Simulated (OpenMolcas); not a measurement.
**F, step by step**

Aim: a series of 9 runs (ROHF/def2-SVP, CASSCF(7,4)/def2-SVP, CASPT2(7,4)/def2-SVP, CASPT2[IPEA 0](7,4)/def2-SVP, SC-NEVPT2(7,4)/def2-SVP, PC-NEVPT2(7,4)/def2-SVP, MC-PDFT[tPBE](7,4)/def2-SVP, MC-PDFT[ftPBE](7,4)/def2-SVP, and more) of F. 

Program for the calculation: OpenMolcas 26.06.

106 further runs of the same task are left out: 106 set aside as unsound or not needed.

## 1. The energy at ROHF/def2-SVP (run 1)

Input file step1.inp:

```
>>> EXPORT MOLCAS_PRINT=2

&GATEWAY
  BasLib = $CurrDir
  BasisSet
  F.def2-SVP....
  F1 0.000000 0.000000 0.000000 angstrom
  End of Basis

&SEWARD

&SCF
  UHF
  Spin = 2
  PrOrbitals = 1 1

&RASSCF
  FileOrb = $Project.UnaOrb
  Spin = 2
  Nactel = 1 0 0
  Inactive = 4
  Ras2 = 1
  OutOrbitals = Canonical
  OrbListing = Few
```

The basis set def2-SVP is read from a file made from the Basis Set Exchange's data (not shown).

Started as:

```console
$ export MOLCAS_MEM=1860
$ pymolcas step1.inp > step1.log
```

What it wrote:

```text
--- Start Module: gateway ---
[...]
--- Stop Module: gateway /rc=_RC_ALL_IS_WELL_ ---
[...]
      Basis functions           14
[...]
--- Start Module: scf ---
[...]
       Convergence after   9 Iterations
[...]
::    Total SCF energy                                -99.2840512006
[...]
      Total spin, S                                     0.5012059072
[...]
--- Stop Module: scf /rc=_RC_ALL_IS_WELL_ ---
--- Start Module: rasscf ---
[...]
      Number of active orbitals                  1
[...]
      Spin quantum number                      0.5
[...]
      Active orbitals                            1
[...]
      Number of CSFs                             1
[...]
      Number of root(s) required                 1
[...]
      Convergence after  5 iterations
[...]
      printout of CI-coefficients larger than  0.05 for root  1
      energy=     -99.280473
      conf/sym  1     Coeff  Weight
             1  u   1.00000 1.00000
      Natural orbitals and occupation numbers for root  1
      sym 1:   1.000000
      ************************************************************************************************************************
      *                                                    Final results                                                     *
[...]
::    RASSCF root number  1 Total energy:    -99.28047308
[...]
      Total electronic charge=    9.000000
      Total            charge=   -0.000000
[...]
      Dipole Moment (debye):
      Origin of the operator (angstrom)=    0.0000    0.0000    0.0000
                   X=  2.6250E-17               Y=  3.7852E-16               Z= -1.5499E-16           Total=  4.0987E-16
      Quadrupole Moment (debye*angstrom):
[...]
--- Stop Module: rasscf /rc=_RC_ALL_IS_WELL_ ---
[...]
```

Run time: 3.3 s. Hardware: 1 thread of AMD EPYC 7R43 (Zen 3), shared host; peak memory 0.37 GiB.

## 2. The F atom: the energy at CASSCF(7,4)/def2-SVP (run 2)

Input file step2.input:

```
&GATEWAY
BasLib = $CurrDir
BasisSet
F.def2-SVP....
F1 0.000000 0.000000 0.000000 angstrom
End of Basis
&SEWARD
&RASSCF
FileOrb = $CurrDir/step1.RasOrb
Spin = 2
Nactel = 7 0 0
Inactive = 1
Ras2 = 4
OrbListing = Few
```

The basis set def2-SVP is read from a file made from the Basis Set Exchange's data (not shown).

Run the same way, it converges to -99.28047 Eh (log not shown).

## 3. The F atom: the energy at CASPT2(7,4)/def2-SVP (run 3)

Input file step3.input:

```
>>> EXPORT MOLCAS_PRINT=2
&GATEWAY
BasLib=$CurrDir
BasisSet
F.def2-SVP....
F1 0.000000 0.000000 0.000000 angstrom
End of Basis
&SEWARD
&RASSCF
FileOrb=$CurrDir/step2.RasOrb
Spin=2
Nactel=7 0 0
Inactive=1
Ras2=4
OrbListing=Few
&CASPT2
IPEA=0.25
Imaginary=0.1
Frozen=1
```

The basis set def2-SVP is read from a file made from the Basis Set Exchange's data (not shown).

Started as:

```console
$ export MOLCAS_MEM=1860
$ pymolcas step3.input > step3.log
```

What it wrote:

```text
--- Start Module: gateway ---
[...]
--- Stop Module: gateway /rc=_RC_ALL_IS_WELL_ ---
[...]
      Basis functions           14
[...]
--- Start Module: rasscf ---
[...]
      Number of active orbitals                  4
[...]
      Spin quantum number                      0.5
[...]
      Active orbitals                            4
[...]
      Number of CSFs                             4
[...]
      Number of root(s) required                 1
[...]
      Convergence after  4 iterations
[...]
      printout of CI-coefficients larger than  0.05 for root  1
      energy=     -99.280473
      conf/sym  1111     Coeff  Weight
             1  222u   1.00000 1.00000
      Natural orbitals and occupation numbers for root  1
      sym 1:   2.000000   2.000000   2.000000   1.000000
      ************************************************************************************************************************
      *                                                    Final results                                                     *
[...]
::    RASSCF root number  1 Total energy:    -99.28047308
[...]
      Total electronic charge=    9.000000
      Total            charge=   -0.000000
[...]
      Dipole Moment (debye):
      Origin of the operator (angstrom)=    0.0000    0.0000    0.0000
                   X=  2.6250E-17               Y=  3.7852E-16               Z= -1.5499E-16           Total=  4.0987E-16
      Quadrupole Moment (debye*angstrom):
[...]
--- Stop Module: rasscf /rc=_RC_ALL_IS_WELL_ ---
--- Start Module: caspt2 ---
[...]
      E2 (Variational):          -0.1444864168
      Total energy:             -99.4249594999
[...]
      Reference weight:           0.97346
[...]
::    CASPT2 Root  1     Total energy:    -99.42495950
[...]
--- Stop Module: caspt2 /rc=_RC_ALL_IS_WELL_ ---
[...]
```

It took 2.5 s on 1 thread of AMD EPYC 7R43 (Zen 3), shared host; peak memory 0.37 GiB.

Runs 4 to 8 aren't shown in full; the table further down has their settings and results.

## 4. The F atom: the energy at MRCI(7,4)/def2-SVP (run 9)

Input file step9.inp:

```
&GATEWAY
  BasLib=$CurrDir
  BasisSet
  F.def2-SVP....
  F1 0.000000 0.000000 0.000000 angstrom
  End of Basis

&SEWARD

&RASSCF
  FileOrb=$CurrDir/step2.RasOrb
  Spin=2
  Nactel=7 0 0
  Inactive=1
  Ras2=4
  OrbListing=Few

&MOTRA
  LumOrb
  Frozen=1

&GUGA
  Electrons=7
  Spin=2
  Inactive=0
  Active=4
  CIAll=1

&MRCI
  SDCI
```

The basis set def2-SVP is read from a file made from the Basis Set Exchange's data (not shown).

Run the same way, it converges to -99.43073 Eh (log not shown).

## 5. The series

```
run                         level   active rule  inactive  energy (Eh)  dipole moment (D) of the reference  wall time
  1                 ROHF/def2-SVP             –         –   -99.280473                                0.00      3.3 s
  2          CASSCF(7,4)/def2-SVP  full valence         1   -99.280473                                0.00      2.5 s
  3          CASPT2(7,4)/def2-SVP  full valence         1   -99.424959                                0.00      2.5 s
  4  CASPT2[IPEA 0](7,4)/def2-SVP  full valence         1   -99.426855                                0.00      2.6 s
  5       SC-NEVPT2(7,4)/def2-SVP  full valence         1   -99.406070                                0.00      2.8 s
  6       PC-NEVPT2(7,4)/def2-SVP  full valence         1   -99.406346                                0.00      2.5 s
  7   MC-PDFT[tPBE](7,4)/def2-SVP  full valence         1   -99.530356                                0.00      2.6 s
  8  MC-PDFT[ftPBE](7,4)/def2-SVP  full valence         1   -99.561189                                0.00      2.6 s
  9            MRCI(7,4)/def2-SVP  full valence         1   -99.430731                                0.00      2.7 s
```

## 6. Results

| quantity | value |
| --- | --- |
| F atom, run 9: total energy | -99.43073 Eh |
| F atom, run 9: dipole moment (CASSCF density) | 0.00 D |

What this shows: Below the ROHF energy at the same shape and in the same basis (def2-SVP): CASSCF(7,4) +0.0 mEh; CASPT2(7,4) -144.5 mEh; CASPT2[IPEA 0](7,4) -146.4 mEh; SC-NEVPT2(7,4) -125.6 mEh; PC-NEVPT2(7,4) -125.9 mEh; MRCI(7,4) -150.3 mEh. Active-space methods hold only the correlation inside their space unless a perturbation or CI step follows. All runs together took 24 s, the longest 3.3 s.
